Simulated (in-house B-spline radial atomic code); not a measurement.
# Og⁺: binding energies from hole states

How tightly is each shell of Og⁺ bound, and how much do the other electrons relax when one leaves?

Method: Dirac-Hartree-Fock, average of configuration, Fermi nucleus, basis-set limit. Code: in-house B-spline radial atomic code version 1.

### 1 What is computed

```
element       : oganesson (Z = 118)
charge        : +1
electrons     : 117
configuration : [Rn] 5f14 6d10 7s2 7p5
Hamiltonian   : Dirac-Coulomb
nucleus       : Fermi, rms radius 6.135 fm
```

Outer shells as boxes (Hund's rule):

[Rn] 5f14 6d10 7s2 7p5
```
[Rn] core
5f [↑↓][↑↓][↑↓][↑↓][↑↓][↑↓][↑↓]
6d [↑↓][↑↓][↑↓][↑↓][↑↓]
7s [↑↓]
7p [↑↓][↑↓][↑ ]
```

The boxes draw the filling by Hund's rule, which heavy ions in jj coupling don't follow; these runs average over all states of the configuration.

The configuration is taken from the isoelectronic series, and need not be the lowest at this charge.

Input settings:

```ini
Z = 118
electrons = 117.0
configuration = [Rn] 5f14 6d10 7s2 7p5
hamiltonian = dirac
method = hf
spin_polarised = False
nucleus = fermi
rms_radius = 6.1351936736526005
mass_number = 295
atomic_mass = 295.216178
speed_of_light = 137.035999084
```

This reference run was done before. Its total energy is -54806.005031 hartree, and its levels are (the highest eight at most):

| orbital | occupation | energy (eV) | <r> (bohr) |
| --- | --- | --- | --- |
| 5f5/2 | 6 | -185.98 | 0.6066 |
| 5f7/2 | 8 | -175.91 | 0.6203 |
| 6p3/2 | 4 | -123.52 | 1.061 |
| 6d3/2 | 4 | -56.633 | 1.260 |
| 6d5/2 | 6 | -49.332 | 1.336 |
| 7s1/2 | 2 | -43.316 | 1.814 |
| 7p1/2 | 1.66667 | -28.154 | 2.037 |
| 7p3/2 | 3.33333 | -15.984 | 2.757 |

### 2 The 1s hole

The settings differ from step 1 so:

```diff
@@ -1,4 +1,4 @@
 Z = 118
-electrons = 117.0
-configuration = [Rn] 5f14 6d10 7s2 7p5
+electrons = 116.0
+configuration = 1s1 2s2 2p6 3s2 3p6 3d10 4s2 4p6 4d10 4f14 5s2 5p6 5d10 5f14 6s2 6p6 6d10 7s2 7p5
 hamiltonian = dirac
```

From the run's result record (rounded, not every field):

```text
status: converged
scf [iteration, energy, orbital gradient]:
  - [1, -46618.0709064, 3.18]
  - [2, -46624.1787839, 0.261]
  - [3, -46625.5787236, 0.0806]
  - [4, -46625.6513012, 0.0361]
  - [5, -46625.6588318, 0.00684]
  - [6, -46625.6596136, 0.00167]
  - [7, -46625.659666, 0.000403]
  - [8, -46625.65967, 2.8e-05]
  - [9, -46625.65967, 2.38e-06]
  - [10, -46625.65967, 3.28e-07]
energy [hartree]: {"total": -46625.65967, "kinetic": 68802.0691778, "nuclear": -133104.611947, "coulomb": 18307.2098173, "exact_exchange": -630.326718017}
breit [hartree]: {"gaunt": 60.57486, "retardation": -7.670511, "frequency_dependence": -1.776528}
qed [hartree]: {"uehling": -30.50107, "wichmann_kroll": 1.966832}
recoil [hartree]: 0.04356106
orbitals [hartree, bohr; first row names the columns]:
  - ["name", "occ", "eps", "<r>"]
  - ["1s1/2", 1.0, -8287.8817, 0.0088115]
  - ["2s1/2", 2.0, -1748.2581, 0.035814]
  - ["2p1/2", 2.0, -1723.6779, 0.027023]
  - ["2p3/2", 4.0, -1161.5716, 0.041583]
  - ["3s1/2", 2.0, -481.61426, 0.095873]
  - ["3p1/2", 2.0, -464.69922, 0.087595]
  - ["3p3/2", 4.0, -326.54044, 0.11347]
  - ["3d3/2", 4.0, -294.73455, 0.096402]
  - ["3d5/2", 6.0, -272.90749, 0.10323]
  - ["4s1/2", 2.0, -145.29882, 0.20584]
  - ["4p1/2", 2.0, -135.98945, 0.20001]
  - ["4p3/2", 4.0, -95.488296, 0.24565]
  - ["4d3/2", 4.0, -79.571708, 0.2364]
  - ["4d5/2", 6.0, -73.389419, 0.24819]
  - ["4f5/2", 6.0, -52.51514, 0.22704]
  - ["4f7/2", 8.0, -50.681488, 0.23247]
  - ["5s1/2", 2.0, -41.978165, 0.40491]
  - ["5p1/2", 2.0, -37.426599, 0.40754]
  - ["5p3/2", 4.0, -25.385784, 0.49268]
  - ["5d3/2", 4.0, -18.263907, 0.51389]
  - ["5d5/2", 6.0, -16.583562, 0.53778]
  - ["5f5/2", 6.0, -7.8182853, 0.59299]
  - ["5f7/2", 8.0, -7.422628, 0.60644]
  - ["6s1/2", 2.0, -10.185525, 0.7981]
  - ["6p1/2", 2.0, -8.2833197, 0.83316]
  - ["6p3/2", 4.0, -5.2389524, 1.0352]
  - ["6d3/2", 4.0, -2.6794522, 1.2142]
  - ["6d5/2", 6.0, -2.3815947, 1.2851]
  - ["7s1/2", 2.0, -2.0694456, 1.7383]
  - ["7p1/2", 1.6667, -1.4798991, 1.9168]
  - ["7p3/2", 3.3333, -0.94863504, 2.509]
sum_r [bohr^k]: {"-1": 1129.034, "1": 61.87059, "2": 75.72068}
energy_minus_base [hartree]: 8180.34536
```

It took 2.4 s on 1 thread, shared host.

energy_minus_base is the energy less that of the reference run.

Radial density 4πr²n(r) and radial functions P(r) = rR(r):

| r (bohr) | 4πr²n | 1s1/2 | 7p3/2 |
| --- | --- | --- | --- |
| 0.00135 | 87.56 | 6.1442 | 0.0029 |
| 0.00215 | 118.5 | 7.1619 | 0.0064 |
| 0.00341 | 142.8 | 7.8777 | 0.0135 |
| 0.00542 | 148.8 | 7.9380 | 0.0275 |
| 0.00860 | 140.3 | 6.9689 | 0.0514 |
| 0.0136 | 158.1 | 4.9440 | 0.0835 |
| 0.0217 | 223.1 | 2.4666 | 0.1048 |
| 0.0344 | 231.5 | 0.7298 | 0.0660 |
| 0.0546 | 210.0 | 0.0949 | -0.0617 |
| 0.0866 | 249.7 | 0.0002 | -0.1359 |
| 0.137 | 179.8 | -0.0013 | 0.0610 |
| 0.218 | 189.5 | 0.0013 | 0.1603 |
| 0.346 | 87.93 | -0.0002 | -0.2157 |
| 0.549 | 76.29 | -0.0002 | -0.0199 |
| 0.872 | 33.14 | 0.0002 | 0.3940 |
| 1.38 | 14.50 | 0.0000 | -0.2288 |
| 2.20 | 4.632 | 0.0000 | -0.7487 |
| 3.49 | 0.7548 | 0.0000 | -0.4358 |
| 5.53 | 0.01992 | 0.0000 | -0.0764 |
| 8.78 | 1.989e-05 | 0.0000 | -0.0024 |

Clear maxima of the radial density (full grid of the record): 0.0054, 0.027, 0.087, 0.17 bohr.

X-ray form factor of the spherical density:

| sinθ/λ (1/Å) | f (electrons) |
| --- | --- |
| 0 | 116.000 |
| 0.1 | 110.976 |
| 0.2 | 100.391 |
| 0.3 | 89.789 |
| 0.4 | 80.600 |
| 0.6 | 66.021 |
| 0.8 | 55.278 |
| 1 | 47.210 |
| 1.4 | 36.331 |
| 1.8 | 29.362 |
| 2.5 | 20.610 |
| 4 | 11.943 |
| 6 | 7.552 |

### 3 The 2s hole

Input settings:

```ini
Z = 118
electrons = 116.0
configuration = 1s2 2s1 2p6 3s2 3p6 3d10 4s2 4p6 4d10 4f14 5s2 5p6 5d10 5f14 6s2 6p6 6d10 7s2 7p5
hamiltonian = dirac
method = hf
spin_polarised = False
nucleus = fermi
rms_radius = 6.1351936736526005
mass_number = 295
atomic_mass = 295.216178
speed_of_light = 137.035999084
```

Result record:

```text
status: converged
scf [iteration, energy, orbital gradient]:
  - [1, -53080.0487737, 5.74]
  - [2, -53088.5219679, 0.372]
  - [3, -53089.8445309, 0.185]
  - [4, -53089.9211327, 0.0849]
  - [5, -53089.9296315, 0.00876]
  - [6, -53089.9304518, 0.00185]
  - [7, -53089.9305092, 0.000667]
  - [8, -53089.9305192, 2.87e-05]
  - [9, -53089.9305193, 3.43e-06]
  - [10, -53089.9305193, 5.66e-07]
energy [hartree]: {"total": -53089.9305193, "kinetic": 79855.6468489, "nuclear": -150799.257079, "coulomb": 18558.5285285, "exact_exchange": -704.848817474}
breit [hartree]: {"gaunt": 102.6521, "retardation": -10.08125, "frequency_dependence": -3.322112}
qed [hartree]: {"uehling": -43.46409, "wichmann_kroll": 2.828339}
recoil [hartree]: 0.04222681
orbitals [hartree, bohr; first row names the columns]:
  - ["name", "occ", "eps", "<r>"]
  - ["1s1/2", 2.0, -8214.5583, 0.0088235]
  - ["2s1/2", 1.0, -1738.714, 0.036099]
  - ["2p1/2", 2.0, -1702.4235, 0.027312]
  - ["2p3/2", 4.0, -1154.0576, 0.04179]
  - ["3s1/2", 2.0, -478.93758, 0.096193]
  - ["3p1/2", 2.0, -460.95034, 0.088134]
  - ["3p3/2", 4.0, -325.26127, 0.11379]
  - ["3d3/2", 4.0, -294.51469, 0.096545]
  - ["3d5/2", 6.0, -272.85269, 0.10333]
  - ["4s1/2", 2.0, -144.59256, 0.20646]
  - ["4p1/2", 2.0, -134.99242, 0.20094]
  - ["4p3/2", 4.0, -95.156307, 0.2462]
  - ["4d3/2", 4.0, -79.524326, 0.2366]
  - ["4d5/2", 6.0, -73.392793, 0.2483]
  - ["4f5/2", 6.0, -52.633141, 0.22689]
  - ["4f7/2", 8.0, -50.795653, 0.23231]
  - ["5s1/2", 2.0, -41.778995, 0.40601]
  - ["5p1/2", 2.0, -37.148811, 0.40922]
  - ["5p3/2", 4.0, -25.302516, 0.49363]
  - ["5d3/2", 4.0, -18.263819, 0.51414]
  - ["5d5/2", 6.0, -16.596798, 0.53785]
  - ["5f5/2", 6.0, -7.8562004, 0.59227]
  - ["5f7/2", 8.0, -7.4593294, 0.60569]
  - ["6s1/2", 2.0, -10.136445, 0.80039]
  - ["6p1/2", 2.0, -8.2167731, 0.83686]
  - ["6p3/2", 4.0, -5.2261451, 1.0371]
  - ["6d3/2", 4.0, -2.6854788, 1.214]
  - ["6d5/2", 6.0, -2.3894758, 1.2842]
  - ["7s1/2", 2.0, -2.0611112, 1.7433]
  - ["7p1/2", 1.6667, -1.4692036, 1.926]
  - ["7p3/2", 3.3333, -0.94776974, 2.5123]
sum_r [bohr^k]: {"-1": 1279.407, "1": 61.90403, "2": 75.90134}
energy_minus_base [hartree]: 1716.07451
```

It took 2.2 s on 1 thread, shared host.

### 4 The 2p1/2 hole

In configurations, a minus sign after the shell means j = l − 1/2 and a plus sign j = l + 1/2; the count of electrons follows.

Input settings:

```ini
Z = 118
electrons = 116.0
configuration = 1s2 2s2 2p-1 2p+4 3s2 3p6 3d10 4s2 4p6 4d10 4f14 5s2 5p6 5d10 5f14 6s2 6p6 6d10 7s2 7p5
hamiltonian = dirac
method = hf
spin_polarised = False
nucleus = fermi
rms_radius = 6.1351936736526005
mass_number = 295
atomic_mass = 295.216178
speed_of_light = 137.035999084
```

Result record:

```text
status: converged
scf [iteration, energy, orbital gradient]:
  - [1, -53118.4768269, 6.67]
  - [2, -53125.9239856, 0.314]
  - [3, -53127.2666939, 0.158]
  - [4, -53127.3417299, 0.073]
  - [5, -53127.3498679, 0.00833]
  - [6, -53127.3506731, 0.00182]
  - [7, -53127.3507297, 0.00062]
  - [8, -53127.3507384, 2.88e-05]
  - [9, -53127.3507385, 3.17e-06]
  - [10, -53127.3507385, 4.85e-07]
energy [hartree]: {"total": -53127.3507385, "kinetic": 79767.3668645, "nuclear": -150696.02178, "coulomb": 18507.631771, "exact_exchange": -706.32759348}
breit [hartree]: {"gaunt": 98.07736, "retardation": -9.979668, "frequency_dependence": -3.370325}
qed [hartree]: {"uehling": -45.75023, "wichmann_kroll": 2.936956}
recoil [hartree]: 0.05035661
orbitals [hartree, bohr; first row names the columns]:
  - ["name", "occ", "eps", "<r>"]
  - ["1s1/2", 2.0, -8226.8864, 0.0088134]
  - ["2s1/2", 2.0, -1739.4978, 0.035973]
  - ["2p1/2", 1.0, -1709.6279, 0.027399]
  - ["2p3/2", 4.0, -1157.6592, 0.041711]
  - ["3s1/2", 2.0, -479.96184, 0.096117]
  - ["3p1/2", 2.0, -460.88499, 0.088034]
  - ["3p3/2", 4.0, -325.78025, 0.11367]
  - ["3d3/2", 4.0, -294.48099, 0.096532]
  - ["3d5/2", 6.0, -272.99441, 0.10326]
  - ["4s1/2", 2.0, -144.85173, 0.20625]
  - ["4p1/2", 2.0, -134.98814, 0.2009]
  - ["4p3/2", 4.0, -95.291368, 0.24599]
  - ["4d3/2", 4.0, -79.511048, 0.23659]
  - ["4d5/2", 6.0, -73.428626, 0.2482]
  - ["4f5/2", 6.0, -52.599904, 0.22693]
  - ["4f7/2", 8.0, -50.764801, 0.23235]
  - ["5s1/2", 2.0, -41.85208, 0.40562]
  - ["5p1/2", 2.0, -37.144707, 0.40919]
  - ["5p3/2", 4.0, -25.338085, 0.49325]
  - ["5d3/2", 4.0, -18.256765, 0.51416]
  - ["5d5/2", 6.0, -16.60306, 0.53768]
  - ["5f5/2", 6.0, -7.8455407, 0.59247]
  - ["5f7/2", 8.0, -7.4493495, 0.60589]
  - ["6s1/2", 2.0, -10.154757, 0.79959]
  - ["6p1/2", 2.0, -8.2136977, 0.83687]
  - ["6p3/2", 4.0, -5.2327725, 1.0363]
  - ["6d3/2", 4.0, -2.6825653, 1.2143]
  - ["6d5/2", 6.0, -2.3891281, 1.284]
  - ["7s1/2", 2.0, -2.0642902, 1.7415]
  - ["7p1/2", 1.6667, -1.468141, 1.9265]
  - ["7p3/2", 3.3333, -0.94846422, 2.5106]
sum_r [bohr^k]: {"-1": 1278.63, "1": 61.8956, "2": 75.84876}
energy_minus_base [hartree]: 1678.65429
```

It took 2.3 s on 1 thread, shared host.

### 5 The 2p3/2 hole

Input settings:

```ini
Z = 118
electrons = 116.0
configuration = 1s2 2s2 2p-2 2p+3 3s2 3p6 3d10 4s2 4p6 4d10 4f14 5s2 5p6 5d10 5f14 6s2 6p6 6d10 7s2 7p5
hamiltonian = dirac
method = hf
spin_polarised = False
nucleus = fermi
rms_radius = 6.1351936736526005
mass_number = 295
atomic_mass = 295.216178
speed_of_light = 137.035999084
```

Result record:

```text
status: converged
scf [iteration, energy, orbital gradient]:
  - [1, -53659.6562904, 4.66]
  - [2, -53668.5418831, 0.332]
  - [3, -53669.8485565, 0.167]
  - [4, -53669.9258274, 0.0754]
  - [5, -53669.93449, 0.00907]
  - [6, -53669.9353242, 0.00178]
  - [7, -53669.9353771, 0.000654]
  - [8, -53669.9353868, 5.06e-05]
  - [9, -53669.9353868, 2.51e-06]
  - [10, -53669.9353868, 5.9e-07]
energy [hartree]: {"total": -53669.9353868, "kinetic": 82481.4316582, "nuclear": -154029.092562, "coulomb": 18595.5986787, "exact_exchange": -717.873161443}
breit [hartree]: {"gaunt": 103.9452, "retardation": -9.910694, "frequency_dependence": -2.490106}
qed [hartree]: {"uehling": -46.92884, "wichmann_kroll": 3.029281}
recoil [hartree]: 0.04549237
orbitals [hartree, bohr; first row names the columns]:
  - ["name", "occ", "eps", "<r>"]
  - ["1s1/2", 2.0, -8208.1471, 0.0088215]
  - ["2s1/2", 2.0, -1734.2778, 0.036038]
  - ["2p1/2", 2.0, -1700.7859, 0.027351]
  - ["2p3/2", 3.0, -1154.3392, 0.041951]
  - ["3s1/2", 2.0, -479.01218, 0.09626]
  - ["3p1/2", 2.0, -460.47942, 0.088204]
  - ["3p3/2", 4.0, -324.91104, 0.11377]
  - ["3d3/2", 4.0, -294.44564, 0.096577]
  - ["3d5/2", 6.0, -272.61272, 0.10341]
  - ["4s1/2", 2.0, -144.60956, 0.20648]
  - ["4p1/2", 2.0, -134.87554, 0.20105]
  - ["4p3/2", 4.0, -95.070552, 0.24632]
  - ["4d3/2", 4.0, -79.515696, 0.23664]
  - ["4d5/2", 6.0, -73.341882, 0.24842]
  - ["4f5/2", 6.0, -52.658335, 0.22686]
  - ["4f7/2", 8.0, -50.817859, 0.23229]
  - ["5s1/2", 2.0, -41.786451, 0.40601]
  - ["5p1/2", 2.0, -37.118242, 0.40942]
  - ["5p3/2", 4.0, -25.280654, 0.49387]
  - ["5d3/2", 4.0, -18.264633, 0.51418]
  - ["5d5/2", 6.0, -16.586494, 0.53806]
  - ["5f5/2", 6.0, -7.864213, 0.59213]
  - ["5f7/2", 8.0, -7.4665239, 0.60556]
  - ["6s1/2", 2.0, -10.140061, 0.80033]
  - ["6p1/2", 2.0, -8.2102526, 0.83727]
  - ["6p3/2", 4.0, -5.2221391, 1.0376]
  - ["6d3/2", 4.0, -2.6867725, 1.2139]
  - ["6d5/2", 6.0, -2.388642, 1.2847]
  - ["7s1/2", 2.0, -2.0624432, 1.7428]
  - ["7p1/2", 1.6667, -1.4683123, 1.9268]
  - ["7p3/2", 3.3333, -0.9473651, 2.5135]
sum_r [bohr^k]: {"-1": 1306.908, "1": 61.91105, "2": 75.93776}
energy_minus_base [hartree]: 1136.06964
```

Run time: 2.2 s. Hardware: 1 thread, shared host.

### 6 The 3s hole

Input settings:

```ini
Z = 118
electrons = 116.0
configuration = 1s2 2s2 2p6 3s1 3p6 3d10 4s2 4p6 4d10 4f14 5s2 5p6 5d10 5f14 6s2 6p6 6d10 7s2 7p5
hamiltonian = dirac
method = hf
spin_polarised = False
nucleus = fermi
rms_radius = 6.1351936736526005
mass_number = 295
atomic_mass = 295.216178
speed_of_light = 137.035999084
```

Result record:

```text
status: converged
scf [iteration, energy, orbital gradient]:
  - [1, -54323.3245067, 5.0]
  - [2, -54334.9839096, 0.423]
  - [3, -54336.1789256, 0.21]
  - [4, -54336.263668, 0.0908]
  - [5, -54336.2740298, 0.0162]
  - [6, -54336.2749582, 0.00169]
  - [7, -54336.275005, 0.000661]
  - [8, -54336.275015, 2.97e-05]
  - [9, -54336.275015, 4.27e-06]
  - [10, -54336.275015, 7.06e-07]
energy [hartree]: {"total": -54336.275015, "kinetic": 82634.3482498, "nuclear": -154972.635052, "coulomb": 18730.8934903, "exact_exchange": -728.881703556}
breit [hartree]: {"gaunt": 108.2405, "retardation": -10.65856, "frequency_dependence": -3.226747}
qed [hartree]: {"uehling": -46.02595, "wichmann_kroll": 2.978777}
recoil [hartree]: 0.0436059
orbitals [hartree, bohr; first row names the columns]:
  - ["name", "occ", "eps", "<r>"]
  - ["1s1/2", 2.0, -8195.598, 0.0088232]
  - ["2s1/2", 2.0, -1726.4989, 0.036124]
  - ["2p1/2", 2.0, -1690.4497, 0.027413]
  - ["2p3/2", 4.0, -1146.3488, 0.041928]
  - ["3s1/2", 1.0, -477.29051, 0.096769]
  - ["3p1/2", 2.0, -457.19108, 0.088553]
  - ["3p3/2", 4.0, -322.96022, 0.11432]
  - ["3d3/2", 4.0, -292.27769, 0.097111]
  - ["3d5/2", 6.0, -271.07531, 0.10385]
  - ["4s1/2", 2.0, -144.04968, 0.20685]
  - ["4p1/2", 2.0, -134.35569, 0.20161]
  - ["4p3/2", 4.0, -94.75268, 0.2469]
  - ["4d3/2", 4.0, -79.16582, 0.23738]
  - ["4d5/2", 6.0, -73.122819, 0.24899]
  - ["4f5/2", 6.0, -52.727913, 0.22708]
  - ["4f7/2", 8.0, -50.904579, 0.23245]
  - ["5s1/2", 2.0, -41.660565, 0.4068]
  - ["5p1/2", 2.0, -37.001462, 0.4103]
  - ["5p3/2", 4.0, -25.214094, 0.49478]
  - ["5d3/2", 4.0, -18.196654, 0.51545]
  - ["5d5/2", 6.0, -16.551713, 0.53898]
  - ["5f5/2", 6.0, -7.8944106, 0.59195]
  - ["5f7/2", 8.0, -7.5003562, 0.60522]
  - ["6s1/2", 2.0, -10.115738, 0.80171]
  - ["6p1/2", 2.0, -8.1894113, 0.83882]
  - ["6p3/2", 4.0, -5.2131452, 1.0392]
  - ["6d3/2", 4.0, -2.6797787, 1.2165]
  - ["6d5/2", 6.0, -2.3875846, 1.2861]
  - ["7s1/2", 2.0, -2.059602, 1.745]
  - ["7p1/2", 1.6667, -1.4665417, 1.9292]
  - ["7p3/2", 3.3333, -0.94655221, 2.5157]
sum_r [bohr^k]: {"-1": 1314.869, "1": 61.93866, "2": 76.10241}
energy_minus_base [hartree]: 469.730016
```

Run time: 2.2 s. Hardware: 1 thread, shared host.

### 7 The 3p1/2 hole

Input settings:

```ini
Z = 118
electrons = 116.0
configuration = 1s2 2s2 2p6 3s2 3p-1 3p+4 3d10 4s2 4p6 4d10 4f14 5s2 5p6 5d10 5f14 6s2 6p6 6d10 7s2 7p5
hamiltonian = dirac
method = hf
spin_polarised = False
nucleus = fermi
rms_radius = 6.1351936736526005
mass_number = 295
atomic_mass = 295.216178
speed_of_light = 137.035999084
```

Result record:

```text
status: converged
scf [iteration, energy, orbital gradient]:
  - [1, -54343.3553581, 5.84]
  - [2, -54354.5373654, 0.407]
  - [3, -54355.746171, 0.205]
  - [4, -54355.829085, 0.0889]
  - [5, -54355.8390785, 0.0152]
  - [6, -54355.839984, 0.00172]
  - [7, -54355.8400325, 0.000661]
  - [8, -54355.8400425, 3.03e-05]
  - [9, -54355.8400426, 3.99e-06]
  - [10, -54355.8400426, 6.76e-07]
energy [hartree]: {"total": -54355.8400425, "kinetic": 82631.9535996, "nuclear": -154971.721369, "coulomb": 18713.4587179, "exact_exchange": -729.530990792}
breit [hartree]: {"gaunt": 107.3275, "retardation": -10.64449, "frequency_dependence": -3.291958}
qed [hartree]: {"uehling": -46.54967, "wichmann_kroll": 3.002287}
recoil [hartree]: 0.04572623
orbitals [hartree, bohr; first row names the columns]:
  - ["name", "occ", "eps", "<r>"]
  - ["1s1/2", 2.0, -8198.1018, 0.0088217]
  - ["2s1/2", 2.0, -1727.9673, 0.036089]
  - ["2p1/2", 2.0, -1690.814, 0.027435]
  - ["2p3/2", 4.0, -1147.2697, 0.041919]
  - ["3s1/2", 2.0, -476.65209, 0.096529]
  - ["3p1/2", 1.0, -458.5426, 0.088791]
  - ["3p3/2", 4.0, -323.66729, 0.11421]
  - ["3d3/2", 4.0, -292.03762, 0.097084]
  - ["3d5/2", 6.0, -271.48801, 0.10377]
  - ["4s1/2", 2.0, -144.2475, 0.20685]
  - ["4p1/2", 2.0, -134.22331, 0.20148]
  - ["4p3/2", 4.0, -94.837853, 0.24679]
  - ["4d3/2", 4.0, -79.173798, 0.23732]
  - ["4d5/2", 6.0, -73.167933, 0.24889]
  - ["4f5/2", 6.0, -52.688835, 0.22713]
  - ["4f7/2", 8.0, -50.919513, 0.23235]
  - ["5s1/2", 2.0, -41.706684, 0.40658]
  - ["5p1/2", 2.0, -36.967975, 0.4104]
  - ["5p3/2", 4.0, -25.233013, 0.49458]
  - ["5d3/2", 4.0, -18.196951, 0.51538]
  - ["5d5/2", 6.0, -16.559777, 0.5388]
  - ["5f5/2", 6.0, -7.8839282, 0.59218]
  - ["5f7/2", 8.0, -7.5013743, 0.60506]
  - ["6s1/2", 2.0, -10.126585, 0.80125]
  - ["6p1/2", 2.0, -8.1798613, 0.83919]
  - ["6p3/2", 4.0, -5.2165206, 1.0387]
  - ["6d3/2", 4.0, -2.6792029, 1.2164]
  - ["6d5/2", 6.0, -2.388227, 1.2857]
  - ["7s1/2", 2.0, -2.0615215, 1.744]
  - ["7p1/2", 1.6667, -1.464484, 1.9306]
  - ["7p3/2", 3.3333, -0.94693062, 2.5148]
sum_r [bohr^k]: {"-1": 1314.885, "1": 61.93447, "2": 76.07544}
energy_minus_base [hartree]: 450.164988
```

Run time: 2.2 s. Hardware: 1 thread, shared host.

[end of part 1 of 2]
